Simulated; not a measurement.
# YP: how the settings move a single-point run

How sensitive is a single-point run of YP to its settings? A reference run comes first, then five runs with altered input. The cell is built on a prototype (CsCl type) and needn't be the phase found in nature.

Computed with an electronic-structure code (reference: DFT, HSE06, plane waves, PAW, unless a step's input says otherwise).

5 further runs of the same task are left out: 5 that didn't finish.

## 1. The structure to begin with

The structure is cubic, space group Pm-3m (No. 221). The conventional cell has a = 3.476 Å, b = 3.476 Å, c = 3.476 Å, α = 90.00°, β = 90.00°, γ = 90.00°. Y (site symmetry m-3m) has 8 P at 3.01 Å as nearest neighbours. Around P (site symmetry m-3m) lie 8 Y at 3.01 Å.

Structure file:

```cif
data_structure
_symmetry_space_group_name_H-M 'Pm-3m'
_symmetry_Int_Tables_number 221
_cell_length_a 3.4761
_cell_length_b 3.4761
_cell_length_c 3.4761
_cell_angle_alpha 90.000
_cell_angle_beta 90.000
_cell_angle_gamma 90.000
_cell_volume 42.00
loop_
_atom_site_label
_atom_site_type_symbol
_atom_site_symmetry_multiplicity
_atom_site_Wyckoff_symbol
_atom_site_fract_x
_atom_site_fract_y
_atom_site_fract_z
_atom_site_occupancy
Y1 Y 1 a 0.00000 0.00000 0.00000 1
P1 P 1 b 0.50000 0.50000 0.50000 1
```

## 2. Baseline

input.yaml

```yaml
crystal:
  lattice:
    - [3.4760620645, 0.0, 0.0]
    - [0.0, 3.4760620645, 0.0]
    - [0.0, 0.0, 3.4760620645]
  atoms:
    - { symbol: "Y", position: [0.0, 0.0, 0.0] }
    - { symbol: P, position: [0.5, 0.5, 0.5] }
kpoints:
  mp_grid: { grid: [4, 4, 4] }
hamiltonian:
  xc: hse06
scf:
  occupations: { method: fermi_dirac, width: 0.02 }
  n_extra_bands: 4
output:
  forces: true
  stress: true
  eigenvalues: true
```

On the command line:

```bash
$ dft run input.yaml --threads 4 --pin off --max-ram 3686MiB --backend cpu --events-out ev --progress --plain --runs-dir out
```

The log of the run, cut to the lines that bear on the results:

```text
Warning: output.stress: scf.convergence.dr2_threshold = 1e-7 eV (the SCF's general default) is looser than the 2e-10 eV advised for a printed stress (1e-10 eV for each atom of the cell: 2). What an SCF threshold leaves in a stress goes as its square root, and in the free energy as the [...]
Warning: output.stress: scf.exx.energy_threshold = 1e-6 eV is looser than the 2e-8 eV advised for a stress under a hybrid functional (1e-8 eV for each atom of the cell: 2). Every SCF of the exchange loop can meet its threshold on dr2 while the loop round them stops early: no threshold on [...]
Warning: RAYON_NUM_THREADS=4 ignored (pool sized by the plan → 4); use --threads N
scf.n_extra_bands = 4 over 8 filled bands (N_el = 16.0): the run solves 12 bands
[...]
Pseudopotentials: kind: paw
Pseudopotential: Y, paw, valence charge 11, recommended cutoff 420 eV (normal), Y.paw
Pseudopotential: P, paw, valence charge 5, recommended cutoff 420 eV (normal), P.paw
Functional definition: HSE06
[...]
Crystal: 2 atoms, lattice volume = 42.001 Å³
Basis set: ecut = 420 eV, 799 PW (Γ), exchange–correlation on 48×48×48 points (8 copies of the dense FFT grid, shifted against one another)
Bands: 12, of which v1, the nominal top of the filled ones, is band 8 counted from 1 (7 counted from 0)
Symmetry: 48 space group operations
Space group: Pm-3m (ITA 221), of the structure as read, at distance tolerance 3.5e-5 Å
k-points: 10 of 64
[...]
SCF iter   1: F=—  HF=-4606.522802 eV  |F-HF|=—  |Δ(HF+E_count)|=         —  Δρ=1.81e-3  dr2=1.03e-3  ethr=1.77e-3  ⟨swp⟩=5.3  Hψ=476  notcnv=0
[...]
Frozen-core exchange: fock
[...]
SCF 2 stopped early in 5 iterations: F = -4609.576781 eV  dr2 = 2.34e-6
[...]
Frozen-core exchange: fock
[...]
SCF 6 stopped early in 10 iterations: F = -4609.576776 eV  dr2 = 3.27e-7
hybrid outer 1: dexx = +5.403e-4 eV, tail = 6.97e-7 eV
[...]
Frozen-core exchange: fock
[...]
SCF iter   2: F=-4609.576775 eV  HF=-4609.576775 eV  |F-HF|=1.01e-8  |Δ(HF+E_count)|=   1.49e-8  Δρ=3.57e-6  dr2=1.26e-8  ethr=7.49e-11  ⟨swp⟩=3.8  Hψ=262  notcnv=0
[...]
hybrid outer 2: dexx = +1.668e-8 eV, tail = 2.57e-8 eV, Δε = 5.29e-4 eV (about 2.37e-4 eV left of the loop's levels)
exact exchange: an outer loop of this run ended on a state whose frontier levels can be filled otherwise, and a further loop was made from that state with electrons moved between them. It converged no lower than the two loops' stops tell apart, in 12 SCF iterations, so its state is not used
hybrid SCF converged: 2 outer / 10 inner (+7 warm-up), last move |dexx| = 4.51e-7 eV, tail = 1.02e-8 eV
Stability not checked: this state was not tested for a lower state beside it, because the functional holds exact exchange (a hybrid, or Hartree-Fock), whose exchange loop this test does not read (fock_operator; see scf.lower_state_search)
Free energy (F): -4609.576775 eV
Frozen-core exchange: fock
[...]
E sigma→0 (E₀):  -4609.575798 eV
Entropy (-TS):   -0.001954 eV (-0.977 meV/atom)
Fermi energy:    11.073016 eV
[...]
--- Forces (eV/Å), atoms counted from 1 ---
  atom   1  Y     -0.00000000     0.00000000     0.00000000
  atom   2  P      0.00000000     0.00000000     0.00000000
[...]
--- Stress (GPa, compression-positive) ---
       -0.880617       0.000000       0.000000
        0.000000      -0.880617       0.000000
        0.000000       0.000000      -0.880617
  P = ⅓ Tr σ = -0.8806 GPa (-8.806 kbar)
--- Band table (eV; the first three rows and the last of 10) ---
  k-point 0: bands = ["-35.0598", "-13.5308", "-13.5308", "-13.5308", "-1.5906", "10.5246", "10.5246", "11.1198", "11.1198", "11.1198", "15.7537", "15.7537"]
[...]
```

It took 44 s on 4 threads of an x86-64 CPU, shared host; peak memory 0.64 GiB.

## 3. Changing settings: mp_grid.grid [6, 6, 6], xc pbesol

input.yaml, as its differences from that of step 2:

```diff
@@ -9,5 +9,5 @@
 kpoints:
-  mp_grid: { grid: [4, 4, 4] }
+  mp_grid: { grid: [6, 6, 6] }
 hamiltonian:
-  xc: hse06
+  xc: pbesol
 scf:
```

On the command line:

```bash
$ dft run input.yaml --threads 4 --pin off --max-ram 3686MiB --backend cpu --events-out ev --progress --plain --runs-dir out
```

The log of the run, cut to the lines that bear on the results:

```text
Warning: RAYON_NUM_THREADS=4 ignored (pool sized by the plan → 4); use --threads N
scf.n_extra_bands = 4 over 8 filled bands (N_el = 16.0): the run solves 12 bands
[...]
[... 3 set-up lines as earlier in the session ...]
Functional definition: PBEsol
[...]
Crystal: 2 atoms, lattice volume = 42.001 Å³
Basis set: ecut = 420 eV, 799 PW (Γ), exchange–correlation on 48×48×48 points (8 copies of the dense FFT grid, shifted against one another)
Bands: 12, of which v1, the nominal top of the filled ones, is band 8 counted from 1 (7 counted from 0)
[... 2 set-up lines as earlier in the session ...]
k-points: 20 of 216
[...]
SCF iter   1: F=—  HF=-4537.390216 eV  |F-HF|=—  |Δ(HF+E_count)|=         —  Δρ=3.24e-3  dr2=2.72e-3  ethr=1.77e-3  ⟨swp⟩=6.3  Hψ=1449  notcnv=0
[...]
SCF iter   6: F=-4537.389692 eV  HF=-4537.389692 eV  |F-HF|=2.41e-9  |Δ(HF+E_count)|=   1.06e-8  Δρ=1.86e-6  dr2=3.09e-9  ethr=4.79e-10  ⟨swp⟩=3.5  Hψ=1083  notcnv=0
[...]
SCF converged after 6 iterations
Free energy (F): -4537.389692 eV
[...]
E sigma→0 (E₀):  -4537.389108 eV
Entropy (-TS):   -0.001169 eV (-0.585 meV/atom)
Fermi energy:    11.056468 eV
[...]
--- Forces (eV/Å), atoms counted from 1 ---
  atom   1  Y     -0.00000000    -0.00000000    -0.00000000
  atom   2  P      0.00000000     0.00000000     0.00000000
[...]
--- Stress (GPa, compression-positive) ---
       -3.413898      -0.000000       0.000000
       -0.000000      -3.413898       0.000000
        0.000000       0.000000      -3.413898
  P = ⅓ Tr σ = -3.4139 GPa (-34.139 kbar)
--- Band table (eV; the first three rows and the last of 20) ---
  k-point 0: bands = ["-31.6689", "-11.5138", "-11.5138", "-11.5138", "-0.1390", "10.1360", "10.1360", "11.2418", "11.2418", "11.2418", "15.0185", "15.0185"]
[...]
```

Run time: 1.5 s. Hardware: 4 threads of an x86-64 CPU, shared host; peak memory 0.32 GiB.

After a change of functional the difference of the totals has no physical meaning; the pressure goes from -0.9 to -3.4 GPa. The k-point mesh changed too. Cost: 6 SCF cycles against 36, 1.5 s against 44 s.

## 4. Changed: exchange pbe, correlation pbe, coeff 0.75, omega 0.3

input.yaml, as its differences from that of step 2:

```diff
@@ -11,3 +11,3 @@
 hamiltonian:
-  xc: hse06
+  xc: { exchange: pbe, correlation: pbe, exx: { coeff: 0.75, omega: 0.3 } }
 scf:
```

On the command line:

```bash
$ dft run input.yaml --threads 4 --pin off --max-ram 3686MiB --backend cpu --events-out ev --progress --plain --runs-dir out
```

The log of the run, cut to the lines that bear on the results:

```text
Warning: output.stress: scf.convergence.dr2_threshold = 1e-7 eV (the SCF's general default) is looser than the 2e-10 eV advised for a printed stress (1e-10 eV for each atom of the cell: 2). What an SCF threshold leaves in a stress goes as its square root, and in the free energy as the [...]
Warning: output.stress: scf.exx.energy_threshold = 1e-6 eV is looser than the 2e-8 eV advised for a stress under a hybrid functional (1e-8 eV for each atom of the cell: 2). Every SCF of the exchange loop can meet its threshold on dr2 while the loop round them stops early: no threshold on [...]
Warning: RAYON_NUM_THREADS=4 ignored (pool sized by the plan → 4); use --threads N
scf.n_extra_bands = 4 over 8 filled bands (N_el = 16.0): the run solves 12 bands
[...]
[... 3 set-up lines as earlier in the session ...]
Functional definition: unnamed
[...]
Crystal: 2 atoms, lattice volume = 42.001 Å³
Basis set: ecut = 420 eV, 799 PW (Γ), exchange–correlation on 48×48×48 points (8 copies of the dense FFT grid, shifted against one another)
[...]
hybrid outer 5: dexx = +5.048e-9 eV, tail = 2.96e-9 eV, Δε = 1.54e-4 eV (about 5.08e-5 eV left of the loop's levels), ΔF = 9.70e-30 eV/Å (tail inf)
hybrid SCF converged: 5 outer / 27 inner (+7 warm-up), last move |dexx| = 5.05e-9 eV, tail = 2.96e-9 eV
Stability not checked: this state was not tested for a lower state beside it, because the functional holds exact exchange (a hybrid, or Hartree-Fock), whose exchange loop this test does not read (fock_operator; see scf.lower_state_search)
Free energy (F): -4615.912452 eV
Frozen-core exchange: fock
[...]
E sigma→0 (E₀):  -4615.911855 eV
Entropy (-TS):   -0.001194 eV (-0.597 meV/atom)
Fermi energy:    11.161445 eV
[...]
--- Forces (eV/Å), atoms counted from 1 ---
  atom   1  Y     -0.00000000     0.00000000     0.00000000
  atom   2  P      0.00000000    -0.00000000    -0.00000000
[...]
--- Stress (GPa, compression-positive) ---
       -1.291434      -0.000000       0.000000
       -0.000000      -1.291434       0.000000
        0.000000       0.000000      -1.291434
  P = ⅓ Tr σ = -1.2914 GPa (-12.914 kbar)
--- Band table (eV; the first three rows and the last of 10) ---
  k-point 0: bands = ["-41.1724", "-17.0082", "-17.0082", "-17.0082", "-4.0983", "10.6476", "10.6476", "10.6476", "10.9687", "10.9687", "16.7136", "16.7136"]
[...]
```

Wall time 21 s (4 threads of an x86-64 CPU, shared host); peak memory 0.66 GiB.

Total energies don't compare across a change of functional; the pressure goes from -0.9 to -1.3 GPa. Cost: 34 SCF cycles against 36, 21 s against 44 s.

## 5. Changed: singularity none

input.yaml, as its differences from that of step 2:

```diff
@@ -15,2 +15,3 @@
   n_extra_bands: 4
+  exx: { singularity: none }
 output:
```

On the command line:

```bash
$ dft run input.yaml --threads 4 --pin off --max-ram 3686MiB --backend cpu --events-out ev --progress --plain --runs-dir out
```

The log of the run, cut to the lines that bear on the results:

```text
Warning: output.stress: scf.convergence.dr2_threshold = 1e-7 eV (the SCF's general default) is looser than the 2e-10 eV advised for a printed stress (1e-10 eV for each atom of the cell: 2). What an SCF threshold leaves in a stress goes as its square root, and in the free energy as the [...]
Warning: output.stress: scf.exx.energy_threshold = 1e-6 eV is looser than the 2e-8 eV advised for a stress under a hybrid functional (1e-8 eV for each atom of the cell: 2). Every SCF of the exchange loop can meet its threshold on dr2 while the loop round them stops early: no threshold on [...]
Warning: RAYON_NUM_THREADS=4 ignored (pool sized by the plan → 4); use --threads N
scf.n_extra_bands = 4 over 8 filled bands (N_el = 16.0): the run solves 12 bands
[...]
[... 4 set-up lines as earlier in the session ...]
[...]
Crystal: 2 atoms, lattice volume = 42.001 Å³
Basis set: ecut = 420 eV, 799 PW (Γ), exchange–correlation on 48×48×48 points (8 copies of the dense FFT grid, shifted against one another)
[...]
exact exchange: an outer loop of this run ended on a state whose frontier levels can be filled otherwise, and a further loop was made from that state with electrons moved between them. It converged no lower than the two loops' stops tell apart, in 13 SCF iterations, so its state is not used
hybrid SCF converged: 2 outer / 10 inner (+7 warm-up), last move |dexx| = 7.50e-7 eV, tail = 8.37e-9 eV
Stability not checked: this state was not tested for a lower state beside it, because the functional holds exact exchange (a hybrid, or Hartree-Fock), whose exchange loop this test does not read (fock_operator; see scf.lower_state_search)
Free energy (F): -4609.579039 eV
Frozen-core exchange: fock
[...]
E sigma→0 (E₀):  -4609.578064 eV
Entropy (-TS):   -0.001950 eV (-0.975 meV/atom)
Fermi energy:    11.073547 eV
[...]
--- Forces (eV/Å), atoms counted from 1 ---
  atom   1  Y     -0.00000000    -0.00000000     0.00000000
  atom   2  P      0.00000000     0.00000000     0.00000000
[...]
--- Stress (GPa, compression-positive) ---
       -0.913999       0.000000       0.000000
        0.000000      -0.913999       0.000000
        0.000000       0.000000      -0.913999
  P = ⅓ Tr σ = -0.9140 GPa (-9.140 kbar)
--- Band table (eV; the first three rows and the last of 10) ---
  k-point 0: bands = ["-35.0612", "-13.5308", "-13.5308", "-13.5308", "-1.5908", "10.5226", "10.5226", "11.1216", "11.1216", "11.1216", "15.7542", "15.7542"]
[...]
```

Run time: 36 s. Hardware: 4 threads of an x86-64 CPU, shared host; peak memory 0.65 GiB.

The run with the changed singularity converges; its total energy is not set against the reference here. Cost: 37 SCF cycles against 36.

## 6. Changing settings: exchange pbe, correlation pbe, coeff 0.75, omega 0.5

input.yaml, as its differences from that of step 2:

```diff
@@ -11,3 +11,3 @@
 hamiltonian:
-  xc: hse06
+  xc: { exchange: pbe, correlation: pbe, exx: { coeff: 0.75, omega: 0.5 } }
 scf:
```

On the command line:

```bash
$ dft run input.yaml --threads 4 --pin off --max-ram 3686MiB --backend cpu --events-out ev --progress --plain --runs-dir out
```

The log of the run, cut to the lines that bear on the results:

```text
Warning: output.stress: scf.convergence.dr2_threshold = 1e-7 eV (the SCF's general default) is looser than the 2e-10 eV advised for a printed stress (1e-10 eV for each atom of the cell: 2). What an SCF threshold leaves in a stress goes as its square root, and in the free energy as the [...]
Warning: output.stress: scf.exx.energy_threshold = 1e-6 eV is looser than the 2e-8 eV advised for a stress under a hybrid functional (1e-8 eV for each atom of the cell: 2). Every SCF of the exchange loop can meet its threshold on dr2 while the loop round them stops early: no threshold on [...]
Warning: RAYON_NUM_THREADS=4 ignored (pool sized by the plan → 4); use --threads N
scf.n_extra_bands = 4 over 8 filled bands (N_el = 16.0): the run solves 12 bands
[...]
[... 4 set-up lines as earlier in the session ...]
[...]
Crystal: 2 atoms, lattice volume = 42.001 Å³
Basis set: ecut = 420 eV, 799 PW (Γ), exchange–correlation on 48×48×48 points (8 copies of the dense FFT grid, shifted against one another)
[...]
hybrid outer 3: dexx = +6.726e-8 eV, tail = 6.70e-9 eV, Δε = 8.27e-4 eV (about 6.72e-5 eV left of the loop's levels), ΔF = 3.29e-31 eV/Å (tail 3.37e-31)
hybrid SCF converged: 3 outer / 12 inner (+6 warm-up), last move |dexx| = 6.73e-8 eV, tail = 6.70e-9 eV
Stability not checked: this state was not tested for a lower state beside it, because the functional holds exact exchange (a hybrid, or Hartree-Fock), whose exchange loop this test does not read (fock_operator; see scf.lower_state_search)
Free energy (F): -4615.569490 eV
Frozen-core exchange: fock
[...]
E sigma→0 (E₀):  -4615.568889 eV
Entropy (-TS):   -0.001202 eV (-0.601 meV/atom)
Fermi energy:    11.018708 eV
[...]
--- Forces (eV/Å), atoms counted from 1 ---
  atom   1  Y     -0.00000000     0.00000000     0.00000000
  atom   2  P      0.00000000     0.00000000     0.00000000
[...]
--- Stress (GPa, compression-positive) ---
       -1.016528       0.000000       0.000000
        0.000000      -1.016528       0.000000
        0.000000       0.000000      -1.016528
  P = ⅓ Tr σ = -1.0165 GPa (-10.165 kbar)
--- Band table (eV; the first three rows and the last of 10) ---
  k-point 0: bands = ["-39.6716", "-15.7487", "-15.7487", "-15.7487", "-2.8859", "10.7186", "10.7186", "11.0325", "11.0325", "11.0325", "16.2063", "16.2063"]
[...]
```

It took 15 s on 4 threads of an x86-64 CPU, shared host; peak memory 0.67 GiB.

After a change of functional the difference of the totals has no physical meaning; pressure, gap, moments and forces, where computed, barely move. Cost: 18 SCF cycles against 36, 15 s against 44 s.

## 7. Changed: accuracy high

input.yaml, as its differences from that of step 2:

```diff
@@ -19 +19,2 @@
   eigenvalues: true
+accuracy: high
```

On the command line:

```bash
$ dft run input.yaml --threads 4 --pin off --max-ram 3686MiB --backend cpu --events-out ev --progress --plain --runs-dir out
```

The log of the run, cut to the lines that bear on the results:

```text
Warning: output.stress: scf.convergence.dr2_threshold = 1e-7 eV (the SCF's general default) is looser than the 2e-10 eV advised for a printed stress (1e-10 eV for each atom of the cell: 2). What an SCF threshold leaves in a stress goes as its square root, and in the free energy as the [...]
Warning: output.stress: scf.exx.energy_threshold = 1e-6 eV is looser than the 2e-8 eV advised for a stress under a hybrid functional (1e-8 eV for each atom of the cell: 2). Every SCF of the exchange loop can meet its threshold on dr2 while the loop round them stops early: no threshold on [...]
Warning: RAYON_NUM_THREADS=4 ignored (pool sized by the plan → 4); use --threads N
scf.n_extra_bands = 4 over 8 filled bands (N_el = 16.0): the run solves 12 bands
[...]
[... 4 set-up lines as earlier in the session ...]
[...]
Crystal: 2 atoms, lattice volume = 42.001 Å³
Basis set: ecut = 420 eV, 799 PW (Γ), exchange–correlation on 54×54×54 points (8 copies of the dense FFT grid, shifted against one another)
[...]
exact exchange: an outer loop of this run ended on a state whose frontier levels can be filled otherwise, and a further loop was made from that state with electrons moved between them. It converged no lower than the two loops' stops tell apart, in 12 SCF iterations, so its state is not used
hybrid SCF converged: 2 outer / 11 inner (+7 warm-up), last move |dexx| = 7.90e-7 eV, tail = 7.56e-9 eV
Stability not checked: this state was not tested for a lower state beside it, because the functional holds exact exchange (a hybrid, or Hartree-Fock), whose exchange loop this test does not read (fock_operator; see scf.lower_state_search)
Free energy (F): -4609.576775 eV
Frozen-core exchange: fock
[...]
E sigma→0 (E₀):  -4609.575798 eV
Entropy (-TS):   -0.001954 eV (-0.977 meV/atom)
Fermi energy:    11.073018 eV
[...]
--- Forces (eV/Å), atoms counted from 1 ---
  atom   1  Y     -0.00000000     0.00000000    -0.00000000
  atom   2  P      0.00000000    -0.00000000    -0.00000000
[...]
--- Stress (GPa, compression-positive) ---
       -0.880566       0.000000       0.000000
        0.000000      -0.880566       0.000000
        0.000000       0.000000      -0.880566
  P = ⅓ Tr σ = -0.8806 GPa (-8.806 kbar)
--- Band table (eV; the first three rows and the last of 10) ---
  k-point 0: bands = ["-35.0597", "-13.5307", "-13.5307", "-13.5307", "-1.5907", "10.5246", "10.5246", "11.1197", "11.1197", "11.1197", "15.7537", "15.7537"]
[...]
```

Run time: 30 s. Hardware: 4 threads of an x86-64 CPU, shared host; peak memory 0.65 GiB.

The changed input (accuracy level) leaves the energy the same to the digits printed. Cost: 37 SCF cycles against 36, 30 s against 44 s.

## 8. Side by side

| run | ending | energy change | pressure (GPa) | gap (eV) | force (eV/Å) | cycles | time |
| --- | --- | --- | --- | --- | --- | --- | --- |
| reference | converged | 0 | -0.9 | 0.00 | 0.00 | 36 | 44 s |
| 1: mp_grid.grid [6, 6, 6], xc pbesol | converged | not comparable | -3.4 | 0.00 | 0.00 | 6 | 1.5 s |
| 2: exchange pbe, correlation pbe, coeff 0.75, omega 0.3 | converged | not comparable | -1.3 | 0.00 | 0.00 | 34 | 21 s |
| 3: singularity none | converged | - | -0.9 | 0.00 | 0.00 | 37 | 36 s |
| 4: exchange pbe, correlation pbe, coeff 0.75, omega 0.5 | converged | not comparable | -1.0 | 0.00 | 0.00 | 18 | 15 s |
| 5: accuracy high | converged | 0.0 meV/atom | -0.9 | 0.00 | 0.00 | 37 | 30 s |

Residual by cycle in the longest SCF loop of each run; runs are numbered as in the table. The quantity is the density residual dr2, in eV.

| cycle | reference | run 1 | run 2 | run 3 | run 4 | run 5 |
| --- | --- | --- | --- | --- | --- | --- |
| 1 | 6.7e-4 | 0.00272 | 4.4e-5 | 7.2e-4 | 0.00321 | 6.8e-4 |
| 2 | 5.7e-4 | 7.0e-4 | 3.3e-6 | 6.2e-4 | 3.6e-4 | 5.8e-4 |
| 3 | 1.4e-4 | 2.5e-4 | 2.0e-6 | 1.4e-4 | 3.1e-5 | 1.4e-4 |
| 4 | 3.6e-4 | 2.8e-6 | 4.4e-7 | 3.8e-4 | 2.4e-6 | 3.6e-4 |
| 5 | 1.9e-5 | 7.7e-8 | 1.8e-7 | 2.0e-5 | 1.1e-7 | 1.9e-5 |
| 6 | 4.3e-5 | 3.1e-9 | 1.3e-7 | 4.7e-5 | 7.2e-10 | 4.3e-5 |
| 7 | 4.2e-6 | - | 3.1e-8 | 4.2e-6 | - | 4.1e-6 |
| 8 | 6.4e-6 | - | 1.6e-8 | 7.0e-6 | - | 6.5e-6 |
| 9 | 3.8e-6 | - | 7.6e-9 | 4.0e-6 | - | 3.8e-6 |
| 10 | 3.3e-7 | - | - | 3.6e-7 | - | 3.3e-7 |

«accuracy high» leaves the energy as it was. Of the variants the dearest is «singularity none» (36 s), the cheapest «mp_grid.grid [6, 6, 6], xc pbesol» (1.5 s), on a shared host.
